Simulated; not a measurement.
# Ni3Sn4: from a guess to a relaxed structure, part 4 of 4

Aim: relax a trial structure of Ni3Sn4 and see where it ends.

DFT PBE, scalar-relativistic, plane waves, PAW.

## (5) A run with other settings

File input.yaml:

```yaml
crystal:
  lattice:
    - [6.0147281422, 0.0, 0.0]
    - [-3.0073640711, 5.208907368, 0.0]
    - [0.0, 0.0, 4.5454892598]
  atoms:
    - { symbol: Ni, position: [0.3333333333, 0.6666666667, 0.8019039064] }
    - { symbol: Ni, position: [0.6666666667, 0.3333333333, 0.8019039064] }
    - { symbol: Ni, position: [0.0, 0.0, 0.2221700471] }
    - { symbol: Sn, position: [0.0, 0.0, 0.7222121005] }
    - { symbol: Sn, position: [0.5, 0.0, 0.2968169099] }
    - { symbol: Sn, position: [0.0, 0.5, 0.2968169099] }
    - { symbol: Sn, position: [0.5, 0.5, 0.2968169099] }
basis:
  ecutwfc: 420
kpoints:
  mp_grid: { grid: [6, 6, 8] }
hamiltonian:
  xc: pbe
scf:
  occupations: { method: fixed }
  max_iter: 75
output:
  forces: true
  eigenvalues: true
  stress: true
relax:
  adjacent_minimum: "off"
  f_tol: 0.01
  max_steps: 80
  cell: { stress_tol: 0.05 }
```

On the command line:

```
> dft run input.yaml --threads 4 --pin off --max-ram 8192MiB --backend cpu --events-out ev --progress --plain --runs-dir out
```

The program printed, shortened:

```text
Warning: RAYON_NUM_THREADS=4 ignored (pool sized by the plan → 4); use --threads N
[...]
Pseudopotentials: kind: paw
Pseudopotential: Ni, paw, valence charge 18, recommended cutoff 420 eV (normal), Ni.paw
Pseudopotential: Sn, paw, valence charge 14, recommended cutoff 420 eV (normal), Sn.paw
Functional definition: PBE
[...]
Crystal: 7 atoms, lattice volume = 142.411 Å³
Basis set: ecut = 420 eV, 2769 PW (Γ), exchange–correlation on 90×90×64 points (8 copies of the dense FFT grid, shifted against one another)
[...]
WARN: a fill by count may have filled part of one level: at k-index 3 the highest filled band, 11.853706 eV, and the lowest empty band, 11.853706 eV, stand 1.776e-15 eV apart, within the solve's uncertainty, 8.367e-6 eV. If they are one level, whatever splits it, however little, can move [...]
    - [1.955780688693844e-34, -6.14673930732351e-34, 4.589934690939599]
  atoms:
    - { symbol: Ni, position: [0.3333333333333333, 0.6666666666666667, 0.7844837613176299] }
    - { symbol: Ni, position: [0.6666666666666669, 0.3333333333333333, 0.7844837613176299] }
    - { symbol: Ni, position: [5.301436408781766e-36, 3.741394392598404e-36, 0.2609374772966776] }
    - { symbol: Sn, position: [1.3004307217072603e-35, 1.9147136009180087e-35, 0.7612286385192133] }
    - { symbol: Sn, position: [0.5, 1.298483936254741e-35, 0.28250235054961653] }
    - { symbol: Sn, position: [7.540573045161051e-36, 0.5, 0.28250235054961653] }
    - { symbol: Sn, position: [0.5, 0.5, 0.28250235054961653] }
```

Run time: 68 s. Hardware: 4 threads of Arm Neoverse V1, shared host; peak memory 0.67 GiB.

## (6) Can this result be trusted?

The run converged and reported no error, with warnings (band overlap at count, metallic iterate, unresolved pair at count). Its log warns: «a fill by count may have filled part of one level: at k-index 3 the highest filled band, 11.853706 eV, and the lowest empty band, 11.853706 eV, stand 1.776e-15 eV apart ...»

The suspect setting: scf.occupations.method is fixed; scf.occupations.width is missing. The risk: fixed occupations where they can't hold. It still converged here, which does not make the setting sound.

To undo it: set scf.occupations.method to gaussian and scf.occupations.width to 0.1.

```tsv
run	ending	energy change	pressure (GPa)	gap (eV)	force (eV/Å)	cycles	time
step 4	converged	0	0.0	0.00	0.00	-	68 s
altered	converged	+22.4 meV/atom (σ→0)	0.0	0.00	0.01	51	68 s
```

Changing the smearing moves the energy by +22.4 meV/atom (σ→0 values), and the final volume goes from 141.02 to 141.59 Å³.

## (7) What came out

What follows sums up all 4 parts. Changes of volume or cell count from the first structure of part 1.

```
                              quantity                                                                       value
symmetry at the end (tolerance 0.05 Å)                                                space group P6/mmm (No. 191)
                     conventional cell  a = 5.974 Å, b = 5.974 Å, c = 4.563 Å, α = 90.00°, β = 90.00°, γ = 120.00°
                                volume                                                               20.15 Å³/atom
     energy over the elements, grey Sn                                                               +0.33 eV/atom
                       gap on the mesh                                                                none (metal)
```

**Reading.** The symmetry goes from space group P6mm (No. 183) to space group P6/mmm (No. 191) (read at 0.05 Å; 0.001 Å gives P6mm (No. 183)), and the volume per atom shrinks by 18.1 % from the first guess. The formation energy is positive, so the separate elements lie lower. No finished test with a distortion of lower symmetry is shown, so the end may be a saddle point. A spin-polarised run here lost its starting moments, which speaks against magnetism, though one start doesn't rule it out. Other magnetic orders were not searched.
